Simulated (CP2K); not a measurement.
# AM1 run of C2H7FSi2 (SMILES F[Si]1([SiH3])CC1)

What is the energy difference between two shapes of C2H7FSi2 at AM1? 

Program for the calculation: CP2K 2026.2.

1 further run of the same task is left out (set aside as unsound or not needed).

## 1. The molecule

The species is C2H7FSi2 (12 atoms), meant as a singlet with charge 0. As SMILES, `F[Si]1([SiH3])CC1`. The shape comes from a force field and isn't a relaxed structure.

Bond lengths: F1–Si2 1.549 Å, Si2–Si3 2.207 Å, Si2–C4 1.895 Å, Si2–C5 1.835 Å, C4–C5 1.509 Å, Si3–H6 1.508 Å, Si3–H7 1.535 Å, Si3–H8 1.478 Å, C4–H9 1.143 Å, C4–H10 1.021 Å, C5–H11 1.057 Å, C5–H12 1.047 Å. Some angles: F1–Si2–Si3 119.5°, F1–Si2–C4 111.9°, F1–Si2–C5 115.7°, Si3–Si2–C4 111.9°, Si3–Si2–C5 124.6°, C4–Si2–C5 47.7°, Si2–C4–C5 64.1°, Si2–C5–C4 68.2°, Si2–Si3–H6 113.4°, Si2–Si3–H7 112.6°.

## 2. A single-point energy at AM1

Input file run.inp:

```
&global
 project run
 run_type ENERGY
 print_level MEDIUM
&end global

&force_eval
 method Quickstep
 &dft
  &qs
   method AM1
   eps_default 1.0E-10
   &se
    &coulomb
     cutoff [angstrom] 50
     rc_range [angstrom] 0
    &end coulomb
    &exchange
     cutoff [angstrom] 50
     rc_range [angstrom] 0
    &end exchange
   &end se
  &end qs
  &poisson
   periodic NONE
   poisson_solver ANALYTIC
  &end poisson
  &scf
   scf_guess ATOMIC
   eps_scf 1.0E-06
   max_scf 100
   &diagonalization
    algorithm STANDARD
   &end diagonalization
   &mixing
    method DIRECT_P_MIXING
    alpha 0.4
   &end mixing
  &end scf
  &print
   &moments
    periodic F
    reference COM
    max_moment 1
   &end moments
   &mo ON
    energies T
    occupation_numbers T
    ndigits 6
    &each
     qs_scf 0
    &end each
    add_last NUMERIC
   &end mo
   &hirshfeld OFF
   &end hirshfeld
  &end print
 &end dft
 &subsys
  &cell
   abc 14.5 13.5 14.8
   periodic NONE
  &end cell
  &coord
   F     -2.105800    -0.591400     0.651400
   Si    -0.641000    -0.401600     0.183600
   Si     0.996200    -0.548300     1.656400
   C     -0.448700     1.113200    -0.937900
   C     -0.400100    -0.228100    -1.627200
   H      1.026600     0.599700     2.634100
   H      2.383500    -0.539000     0.999400
   H      0.997400    -1.792900     2.453600
   H     -1.447100     1.667400    -0.983400
   H      0.368000     1.708800    -0.792200
   H      0.555200    -0.502400    -1.987800
   H     -1.207200    -0.540600    -2.215800
  &end coord
  &topology
   &center_coordinates
   &end center_coordinates
  &end topology
 &end subsys
&end force_eval
```

Started as:

```
$ OMP_NUM_THREADS=1 cp2k.psmp -i run.inp -o run.out
```

Standard output:

```text
CP2K| version string:                                       CP2K version 2026.2
[...]
 GLOBAL| Method name                                                        CP2K
[...]
 GLOBAL| Run type                                                         ENERGY
[...]
                             - Atoms:                                         12
[...]
                             - Spherical basis functions:                     27
[...]
 Number of electrons:                                                         30
[...]
     1 P_Mix/Diag. 0.40E+00    0.0     0.78397713       -30.3574739152 -3.04E+01
[...]
    17 DIIS/Diag.  0.19E-06    0.0     0.00000047       -36.9105897782 -8.00E-12
  *** SCF run converged in    17 steps ***
  Core-core repulsion energy [eV]:                           2037.71156997825165
  Core Hamiltonian energy [eV]:                             -1614.76988604796384
  Two-electron integral energy [eV]:                        -2854.65982151268054
  Electronic energy [eV]:                                   -3042.09979680430433
  Total energy [eV]:                                        -1004.38822682605246
  Atomic reference energy [eV]:                              1002.55673866958364
  Heat of formation [kcal/mol]:                               -42.23512358208760
[...]
 SE_DIPOLE| Moment [Debye]         -0.77650187       0.36590589       0.22716220
 SE_DIPOLE| Derivative [a.u.]       0.00000000       0.00000000       0.00000000
 ENERGY| Total FORCE_EVAL ( QS ) energy [hartree]            -36.910589778184168
[...]
```

Run time: 0.45 s. Hardware: 1 thread of Arm Neoverse N1, shared host; peak memory 0.13 GiB.

## 3. The distorted shape, same level

Input file calc.inp:

```
&GLOBAL
  PROJECT calc
  RUN_TYPE ENERGY
  PRINT_LEVEL MEDIUM
&END GLOBAL

&FORCE_EVAL
  METHOD QUICKSTEP
  &DFT
    &QS
      METHOD AM1
      EPS_DEFAULT 1.0E-10
      &SE
        &COULOMB
          CUTOFF [angstrom] 50
          RC_RANGE [angstrom] 0
        &END COULOMB
        &EXCHANGE
          CUTOFF [angstrom] 50
          RC_RANGE [angstrom] 0
        &END EXCHANGE
      &END SE
    &END QS
    &POISSON
      PERIODIC NONE
      POISSON_SOLVER ANALYTIC
    &END POISSON
    &SCF
      SCF_GUESS ATOMIC
      EPS_SCF 1.0E-06
      MAX_SCF 100
      &DIAGONALIZATION
        ALGORITHM STANDARD
      &END DIAGONALIZATION
      &MIXING
        METHOD DIRECT_P_MIXING
        ALPHA 0.4
      &END MIXING
    &END SCF
    &PRINT
      &MOMENTS
        PERIODIC F
        REFERENCE COM
        MAX_MOMENT 1
      &END MOMENTS
      &MO ON
        ENERGIES T
        OCCUPATION_NUMBERS T
        NDIGITS 6
        &EACH
          QS_SCF 0
        &END EACH
        ADD_LAST NUMERIC
      &END MO
      &HIRSHFELD OFF
      &END HIRSHFELD
    &END PRINT
  &END DFT
  &SUBSYS
    &CELL
      ABC 14.6 13.5 14.9
      PERIODIC NONE
    &END CELL
    &COORD
      F     -2.076173    -0.566154     0.654522
      Si    -0.690721    -0.336902     0.197361
      Si     0.926338    -0.507276     1.694705
      C     -0.415851     1.058973    -0.884123
      C     -0.413563    -0.167462    -1.614748
      H      0.974124     0.595990     2.694235
      H      2.478766    -0.604719     0.943038
      H      0.994612    -1.758177     2.396058
      H     -1.493156     1.716319    -0.983248
      H      0.325983     1.638173    -0.769724
      H      0.475534    -0.601412    -1.864699
      H     -1.244639    -0.478276    -2.220553
    &END COORD
    &TOPOLOGY
      &CENTER_COORDINATES
      &END CENTER_COORDINATES
    &END TOPOLOGY
  &END SUBSYS
&END FORCE_EVAL
```

Started as:

```
$ OMP_NUM_THREADS=1 cp2k.psmp -i calc.inp > calc.out 2>&1
```

Standard output:

```text
CP2K| version string:                                       CP2K version 2026.2
[...]
 GLOBAL| Method name                                                        CP2K
[...]
 GLOBAL| Run type                                                         ENERGY
[...]
                             - Atoms:                                         12
[...]
                             - Spherical basis functions:                     27
[...]
 Number of electrons:                                                         30
[...]
     1 P_Mix/Diag. 0.40E+00    0.0     0.80825347       -30.2216104687 -3.02E+01
[...]
    17 DIIS/Diag.  0.20E-06    0.0     0.00000031       -36.8401993018 -5.09E-12
  *** SCF run converged in    17 steps ***
  Core-core repulsion energy [eV]:                           2067.81268216621538
  Core Hamiltonian energy [eV]:                             -1617.46501871917258
  Two-electron integral energy [eV]:                        -2905.64093599853368
  Electronic energy [eV]:                                   -3070.28548671843919
  Total energy [eV]:                                        -1002.47280455222415
  Atomic reference energy [eV]:                              1002.55673866958364
  Heat of formation [kcal/mol]:                                 1.93556688145009
[...]
 SE_DIPOLE| Moment [Debye]         -0.22288965       0.36071688       0.31196775
 SE_DIPOLE| Derivative [a.u.]       0.00000000       0.00000000       0.00000000
 ENERGY| Total FORCE_EVAL ( QS ) energy [hartree]            -36.840199301759839
[...]
```

Wall time 0.45 s (1 thread of Arm Neoverse N1, shared host); peak memory 0.13 GiB.

## 4. Outcome

Level: AM1.

| quantity | value |
| --- | --- |
| first shape: total energy | -36.91059 Eh |
| first shape: dipole moment | 0.89 D |
| first shape: HOMO energy | -9.33 eV |
| first shape: heat of formation | -42.2 kcal/mol |
| distorted shape: total energy | -36.84020 Eh |
| distorted shape: dipole moment | 0.53 D |
| distorted shape: HOMO energy | -9.23 eV |
| distorted shape: heat of formation | 1.9 kcal/mol |
| energy change with the atoms displaced | 1.915 eV |

What this shows: With the atoms displaced the energy rises by 1.92 eV (44 kcal/mol). The first shape isn't relaxed at this level, so the change isn't measured from a minimum.
